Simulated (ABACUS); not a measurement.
Set up this calculation in ABACUS 3.10.1, as the native input.

- Task: band structure
- Functional: PBEsol
- Potentials or basis: GBRV ultrasoft 1.5 PBE
- Cutoff: 544 eV
- Density cutoff: 4354 eV
- Basis: plane waves
- Occupations: fermi-dirac, width 0.05 eV
- Spin: collinear spin, ferromagnetic start
- Starting moments: [0.0, 0.0, 1.0, 1.0, 4.0, 4.0, 0.0, 0.0, 0.0, 0.0, 0.0, 0.0, 0.0, 0.0, 0.0, 0.0, 0.0, 0.0, 0.0, 0.0] μB
- Radial cutoff of the potentials (pseudo_rcut): 10 bohr
- Threshold of the eigensolver: 1e-07 Ry
- Density: read from an earlier self-consistent run
- Path: G-Y-H-C-E-M1-A-X-H1, M-D-Z, Y-D
- Points for each segment of the path: 6
- SCF threshold on the density: 1e-08
- Max SCF steps: 100
- Eigensolver: dav
- Mixing: broyden
- Mixing share: 0.4
- Symmetry key: -1

Crystal: NaLaMnMoO6.

```xyz
20
Lattice="5.5573 0.0000 0.0005 0.0000 5.5979 0.0000 -0.0629 0.0000 8.0246" Properties=species:S:1:pos:R:3 pbc="T T T"
La    1.3662    5.3682    8.0197
La    4.1282    2.5692    0.0054
Mo    4.1820    5.5792    2.1743
Mo    1.3124    2.7803    5.8509
Mn    1.3603    2.7297    2.0550
Mn    4.1342    5.5286    5.9702
Na    4.1371    2.8870    4.0066
Na    1.3574    0.0880    4.0185
O     3.7112    5.4765    3.9373
O     0.1716    4.5353    2.2249
O     5.1703    1.6184    2.2495
O     2.6448    1.1737    1.5989
O     3.0125    4.1180    1.6116
O     4.6099    0.1018    0.0319
O     1.7833    2.6775    4.0878
O     5.3228    1.7363    5.8002
O     0.3241    4.4173    5.7757
O     2.8496    3.9726    6.4262
O     2.4819    1.3190    6.4136
O     0.8845    2.9007    7.9933
```

The cell was built by a generator and needn't be a form met in nature.

These files were run (other wordings do the same):

INPUT

```
INPUT_PARAMETERS
suffix              NaLaMnMoO6
calculation         nscf
basis_type          pw
pseudo_dir          ./
symmetry            -1
dft_functional      pbesol
ecutwfc             40.0
pseudo_rcut         10
nspin               2
nbands              113
ks_solver           dav
smearing_method     fd
smearing_sigma      0.00367493
scf_thr             1e-08
scf_nmax            100
mixing_type         broyden
mixing_beta         0.4
ecutrho             320.0
init_chg            file
pw_diag_thr         1e-07
out_band            1
kpar                8
```

STRU

```
ATOMIC_SPECIES
La 138.9055 la_pbe_v1.uspp.F.UPF
Mo 95.9500 mo_pbe_v1.uspp.F.UPF
Mn 54.9380 mn_pbe_v1.5.uspp.F.UPF
Na 22.9898 na_pbe_v1.5.uspp.F.UPF
O 15.9990 o_pbe_v1.2.uspp.F.UPF

LATTICE_CONSTANT
1.8897261246

LATTICE_VECTORS
5.5573500000 0.0000000000 0.0005300000
0.0000000000 5.5979400000 0.0000000000
-0.0629000000 0.0000000000 8.0246200000

ATOMIC_POSITIONS
Direct

La
0.0
2
0.2571500000 0.9589600000 0.9993700000 1 1 1 mag 0
0.7428500000 0.4589600000 0.0006300000 1 1 1 mag 0

Mo
0.0
2
0.7555900000 0.9966600000 0.2709000000 1 1 1 mag 1
0.2444100000 0.4966600000 0.7291000000 1 1 1 mag 1

Mn
0.0
2
0.2476700000 0.4876200000 0.2560700000 1 1 1 mag 4
0.7523300000 0.9876200000 0.7439300000 1 1 1 mag 4

Na
0.0
2
0.7500800000 0.5157200000 0.4992400000 1 1 1 mag 0
0.2499200000 0.0157200000 0.5007600000 1 1 1 mag 0

O
0.0
12
0.6733500000 0.9783000000 0.4906100000 1 1 1 mag 0
0.0340200000 0.8101700000 0.2772600000 1 1 1 mag 0
0.9335300000 0.2891000000 0.2802600000 1 1 1 mag 0
0.4781700000 0.2096600000 0.1992200000 1 1 1 mag 0
0.5443500000 0.7356300000 0.2007900000 1 1 1 mag 0
0.8295600000 0.0181800000 0.0039200000 1 1 1 mag 0
0.3266500000 0.4783000000 0.5093900000 1 1 1 mag 0
0.9659800000 0.3101700000 0.7227400000 1 1 1 mag 0
0.0664700000 0.7891000000 0.7197400000 1 1 1 mag 0
0.5218300000 0.7096600000 0.8007800000 1 1 1 mag 0
0.4556500000 0.2356300000 0.7992100000 1 1 1 mag 0
0.1704400000 0.5181800000 0.9960800000 1 1 1 mag 0
```

KPT

```
K_POINTS
14
Line
0.00000000 0.00000000 0.00000000 6 // G
0.00000000 0.00000000 0.50000000 6 // Y
-0.49734882 0.00000000 0.50556068 6 // H
-0.50000000 0.00000000 0.50000000 6 // C
-0.50000000 0.50000000 0.50000000 6 // E
-0.50265118 0.50000000 0.49443932 6 // M1
-0.50000000 0.50000000 0.00000000 6 // A
-0.50000000 0.00000000 0.00000000 6 // X
-0.50265118 0.00000000 0.49443932 1 // H1
-0.49734882 0.50000000 0.50556068 6 // M
0.00000000 0.50000000 0.50000000 6 // D
0.00000000 0.50000000 0.00000000 1 // Z
0.00000000 0.00000000 0.50000000 6 // Y
0.00000000 0.50000000 0.50000000 1 // D
```

Potentials or basis: GBRV ultrasoft 1.5 PBE, plane waves.

Launch:

```bash
$ OMP_NUM_THREADS=1 mpirun -np 8 abacus > log
```

It took 6.5 min on 8 MPI ranks on Intel(R) Xeon(R) 6975P-C (Granite Rapids), with other jobs on the host, peak memory 15 GiB a rank.
